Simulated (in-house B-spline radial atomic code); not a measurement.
# Cf⁵⁺: excited configurations

Aim: the energies of several excited configurations of Cf⁵⁺ above a reference configuration, each from its own self-consistent run.

Method: scalar-relativistic (spin-free one-electron X2C) LC-wPBE, spin-polarised, spherical density, exact exchange averaged over the configuration, Fermi nucleus, basis-set limit. Code: in-house B-spline radial atomic code version 1.

### 1 Starting point

- element: californium (Z = 98)
- charge: +5
- electrons: 93
- configuration: [Rn] 5f7
- Hamiltonian: scalar-relativistic (X2C)
- nucleus: Fermi, rms radius 5.843 fm

Outer shells as boxes (Hund's rule):

[Rn] 5f7
```
[Rn] core
5f [↑ ][↑ ][↑ ][↑ ][↑ ][↑ ][↑ ]
```

Where spins are not typed, each open shell is filled with up spins first.

### 2 The base configuration

The run's settings:

```ini
Z = 98
electrons = 93.0
configuration = [Rn] 5f7
hamiltonian = x2c
method = lc_wpbe
spin_polarised = True
nucleus = fermi
rms_radius = 5.843482606682491
mass_number = 251
atomic_mass = 251.079587171
speed_of_light = 137.035999084
exact_exchange = averaged over the configuration
```

Started as:

```sh
> python run_scf.py task.json out
```

One command runs all members of the session, one after another, from task.json.

Results of the run (chosen fields of its result record, rounded):

```text
{
  "status": "converged",
  "scf [iteration, energy, orbital gradient]": [
    [1, -32926.9576548, 1.87],
    [2, -32943.3243479, 0.684],
    [3, -32951.1282025, 0.183],
    [4, -32951.6088071, 0.0689],
    [5, -32951.6617825, 0.0194],
    [6, -32951.668206, 0.00376],
    [7, -32951.6683671, 0.00144],
    [8, -32951.6684216, 0.000206],
    [9, -32951.6684222, 1.49e-05],
    [10, -32951.6684222, 1.82e-06],
    [11, -32951.6684222, 1.17e-07]
  ],
  "energy [hartree]": {"total": -32951.6684222, "kinetic": 41900.7067478, "nuclear": -86312.2688581, "coulomb": 12006.4068779, "exact_exchange": -20.5681984435, "xc": -525.944991324},
  "orbitals [hartree, bohr; first row names the columns]": [
    ["name", "occ", "eps", "<r>", "<r^2>", "<1/r>", "r_max"],
    ["1s up", 1.0, -4957.578, 0.011414, 0.00019091, 162.97, 0.0060974],
    ["1s down", 1.0, -4957.5781, 0.011414, 0.00019091, 162.97, 0.0060974],
    ["2s up", 1.0, -951.71275, 0.050885, 0.003146, 39.424, 0.043453],
    ["2s down", 1.0, -951.71189, 0.050885, 0.003146, 39.424, 0.043453],
    ["2p up", 3.0, -780.43004, 0.048398, 0.0028935, 27.029, 0.037076],
    ["2p down", 3.0, -780.42916, 0.048397, 0.0028934, 27.029, 0.037076],
    ["3s up", 1.0, -247.15627, 0.13357, 0.020592, 13.727, 0.1244],
    ["3s down", 1.0, -247.1169, 0.13356, 0.02059, 13.728, 0.12439],
    ["3p up", 3.0, -200.08002, 0.13863, 0.022433, 10.506, 0.12788],
    ["3p down", 3.0, -200.03846, 0.13862, 0.02243, 10.507, 0.12787],
    ["3d up", 5.0, -159.74699, 0.12774, 0.019072, 9.3755, 0.10533],
    ["3d down", 5.0, -159.7143, 0.12772, 0.019068, 9.3765, 0.10532],
    ["4s up", 1.0, -67.205607, 0.28872, 0.094281, 5.7477, 0.27637],
    ["4s down", 1.0, -67.182198, 0.28876, 0.094303, 5.7456, 0.27641],
    ["4p up", 3.0, -51.754363, 0.31214, 0.11081, 4.6376, 0.29673],
    ["4p down", 3.0, -51.735615, 0.31215, 0.1108, 4.6366, 0.29678],
    ["4d up", 5.0, -36.583713, 0.32472, 0.12133, 4.097, 0.30077],
    ["4d down", 5.0, -36.562583, 0.32467, 0.12127, 4.0966, 0.30083],
    ["5s up", 1.0, -17.384979, 0.59063, 0.39004, 2.5449, 0.56551],
    ["5s down", 1.0, -17.266559, 0.58888, 0.38779, 2.556, 0.56449],
    ["5p up", 3.0, -12.439057, 0.66379, 0.49442, 2.0894, 0.62807],
    ["5p down", 3.0, -12.286891, 0.66149, 0.49119, 2.0995, 0.62644],
    ["4f up", 7.0, -21.558485, 0.31588, 0.11608, 3.7397, 0.2579],
    ["4f down", 7.0, -21.522224, 0.3158, 0.11597, 3.7396, 0.25805],
    ["5d up", 5.0, -7.329437, 0.76963, 0.67166, 1.7329, 0.70446],
    ["5d down", 5.0, -7.1348672, 0.76658, 0.66691, 1.7427, 0.70144],
    ["6s up", 1.0, -4.5331246, 1.2557, 1.7557, 1.0924, 1.1692],
    ["6s down", 1.0, -4.381679, 1.2708, 1.7988, 1.075, 1.1763],
    ["6p up", 3.0, -3.1902464, 1.4912, 2.4799, 0.87741, 1.3705],
    ["6p down", 3.0, -3.0810032, 1.5166, 2.5648, 0.85795, 1.3864],
    ["5f up", 7.0, -2.68988, 1.036, 1.2608, 1.2554, 0.84952]
  ],
  "sum_r [bohr^k]": {"-1": 935.061, "1": 44.54874, "2": 42.02327}
}
```

Run time: 4.5 s. Hardware: 1 thread, shared host.

### 3 Run with [Xe] 4f13 5d10 5f7 6s2 6p6 7d1

Changes to the settings of step 2:

```diff
@@ -2,3 +2,3 @@
 electrons = 93.0
-configuration = [Rn] 5f7
+configuration = [Xe] 4f13 5d10 5f7 6s2 6p6 7d1
 hamiltonian = x2c
```

Results of the run:

```text
{
  "status": "converged",
  "scf [iteration, energy, orbital gradient]": [
    [1, -32899.6417751, 1.87],
    [2, -32919.7247291, 0.736],
    [3, -32929.9773684, 0.211],
    [4, -32930.5694695, 0.0793],
    [5, -32930.6372953, 0.0205],
    [6, -32930.6437364, 0.00488],
    [7, -32930.6440472, 0.00134],
    [8, -32930.644087, 0.000172],
    [9, -32930.6440873, 1.45e-05],
    [10, -32930.6440873, 1.27e-06],
    [11, -32930.6440873, 1.12e-07]
  ],
  "energy [hartree]": {"total": -32930.6440873, "kinetic": 41883.6874081, "nuclear": -86169.9307642, "coulomb": 11899.6040479, "exact_exchange": -20.1494375991, "xc": -523.855341506},
  "orbitals [hartree, bohr; first row names the columns]": [
    ["name", "occ", "eps", "<r>"],
    ["1s up", 1.0, -4959.0559, 0.011414],
    ["1s down", 1.0, -4959.056, 0.011414],
    ["2s up", 1.0, -953.27545, 0.050888],
    ["2s down", 1.0, -953.27223, 0.050887],
    ["2p up", 3.0, -781.98725, 0.048401],
    ["2p down", 3.0, -781.98417, 0.0484],
    ["3s up", 1.0, -248.83497, 0.13357],
    ["3s down", 1.0, -248.7439, 0.13354],
    ["3p up", 3.0, -201.75618, 0.13863],
    ["3p down", 3.0, -201.65889, 0.1386],
    ["3d up", 5.0, -161.41803, 0.12774],
    ["3d down", 5.0, -161.34129, 0.1277],
    ["4s up", 1.0, -68.641138, 0.28802],
    ["4s down", 1.0, -68.545328, 0.28811],
    ["4p up", 3.0, -53.126754, 0.31106],
    ["4p down", 3.0, -53.040917, 0.31113],
    ["4d up", 5.0, -37.925468, 0.32301],
    ["4d down", 5.0, -37.837973, 0.32306],
    ["5s up", 1.0, -18.196761, 0.58554],
    ["5s down", 1.0, -18.044395, 0.58418],
    ["5p up", 3.0, -13.16606, 0.65637],
    ["5p down", 3.0, -12.986416, 0.65464],
    ["4f up", 7.0, -22.951402, 0.31289],
    ["4f down", 6.0, -22.838474, 0.31303],
    ["5d up", 5.0, -7.9670466, 0.75585],
    ["5d down", 5.0, -7.7515038, 0.7539],
    ["5f up", 7.0, -3.1907271, 0.9817],
    ["6s up", 1.0, -4.9279777, 1.2277],
    ["6s down", 1.0, -4.7712201, 1.2427],
    ["6p up", 3.0, -3.5203574, 1.444],
    ["6p down", 3.0, -3.407703, 1.4683],
    ["7d up", 1.0, -1.0774766, 3.8775]
  ],
  "sum_r [bohr^k]": {"-1": 933.6145, "1": 47.14067, "2": 56.09067},
  "energy_minus_base [hartree]": 21.0243349
}
```

Run time: 5.6 s. Hardware: 1 thread, shared host.

energy_minus_base is the energy less that of the reference run.

### 4 Configuration [Xe] 4f13 5d10 5f7 6s2 6p6 6f1

Changes to the settings of step 3:

```diff
@@ -2,3 +2,3 @@
 electrons = 93.0
-configuration = [Xe] 4f13 5d10 5f7 6s2 6p6 7d1
+configuration = [Xe] 4f13 5d10 5f7 6s2 6p6 6f1
 hamiltonian = x2c
```

Results of the run:

```text
{
  "status": "converged",
  "scf [iteration, energy, orbital gradient]": [
    [1, -32900.1041388, 1.87],
    [2, -32918.8226127, 0.741],
    [3, -32929.2404944, 0.252],
    [4, -32930.4787469, 0.0777],
    [5, -32930.6534225, 0.0352],
    [6, -32930.671478, 0.00849],
    [7, -32930.6730433, 0.00307],
    [8, -32930.6732486, 0.000241],
    [9, -32930.6732497, 2.57e-05],
    [10, -32930.6732497, 1.23e-06],
    [11, -32930.6732497, 5.5e-08]
  ],
  "energy [hartree]": {"total": -32930.6732497, "kinetic": 41883.6790121, "nuclear": -86175.3217968, "coulomb": 11904.9820164, "exact_exchange": -20.1485155615, "xc": -523.863965897},
  "orbitals [hartree, bohr; first row names the columns]": [
    ["name", "occ", "eps", "<r>"],
    ["1s up", 1.0, -4959.0008, 0.011414],
    ["1s down", 1.0, -4959.0009, 0.011414],
    ["2s up", 1.0, -953.21882, 0.050887],
    ["2s down", 1.0, -953.21599, 0.050887],
    ["2p up", 3.0, -781.93077, 0.048401],
    ["2p down", 3.0, -781.92804, 0.0484],
    ["3s up", 1.0, -248.77578, 0.13357],
    ["3s down", 1.0, -248.68437, 0.13354],
    ["3p up", 3.0, -201.69699, 0.13863],
    ["3p down", 3.0, -201.59935, 0.1386],
    ["3d up", 5.0, -161.3589, 0.12773],
    ["3d down", 5.0, -161.28204, 0.1277],
    ["4s up", 1.0, -68.581922, 0.28802],
    ["4s down", 1.0, -68.486164, 0.28811],
    ["4p up", 3.0, -53.067592, 0.31107],
    ["4p down", 3.0, -52.981833, 0.31114],
    ["4d up", 5.0, -37.866313, 0.32301],
    ["4d down", 5.0, -37.77892, 0.32306],
    ["5s up", 1.0, -18.138139, 0.58557],
    ["5s down", 1.0, -17.985408, 0.58419],
    ["5p up", 3.0, -13.107957, 0.65642],
    ["5p down", 3.0, -12.927707, 0.65468],
    ["4f up", 7.0, -22.892042, 0.3129],
    ["4f down", 6.0, -22.779037, 0.31303],
    ["5d up", 5.0, -7.9094628, 0.75589],
    ["5d down", 5.0, -7.6933486, 0.75398],
    ["5f up", 7.0, -3.1336457, 0.98244],
    ["6s up", 1.0, -4.8705061, 1.2285],
    ["6s down", 1.0, -4.7147392, 1.2427],
    ["6p up", 3.0, -3.4651154, 1.4482],
    ["6p down", 3.0, -3.3514003, 1.4693],
    ["6f up", 1.0, -1.0984176, 3.1132]
  ],
  "sum_r [bohr^k]": {"-1": 933.6695, "1": 46.39892, "2": 50.38341},
  "energy_minus_base [hartree]": 20.9951724
}
```

Run time: 4.8 s. Hardware: 1 thread, shared host.

Radial density 4πr²n(r) and radial functions P(r) = rR(r):

```tsv
r (bohr)	4πr²n	4f down	6f up
0.00164	82.83	0.0000	0.0000
0.00261	116.6	0.0000	0.0000
0.00414	146.9	0.0000	0.0000
0.00659	157.5	0.0001	0.0000
0.0105	139.3	0.0007	0.0001
0.0166	126.3	0.0035	0.0004
0.0264	168.1	0.0167	0.0021
0.0420	193.9	0.0717	0.0089
0.0667	154.0	0.2603	0.0320
0.106	191.0	0.7423	0.0888
0.169	126.0	1.5007	0.1646
0.268	139.5	1.8800	0.1419
0.426	62.09	1.2606	-0.0832
0.676	46.05	0.3690	-0.2897
1.08	20.31	0.0326	-0.1171
1.71	6.403	0.0006	0.3464
2.72	0.7044	0.0000	0.6445
4.31	0.1660	0.0000	0.4067
6.86	0.003756	0.0000	0.0613
10.9	8.596e-07	0.0000	0.0009
```

On the record's full grid the radial density has clear maxima near r = 0.0066, 0.042, 0.11, 0.27 bohr.

(Continued in part 2 of 2.)
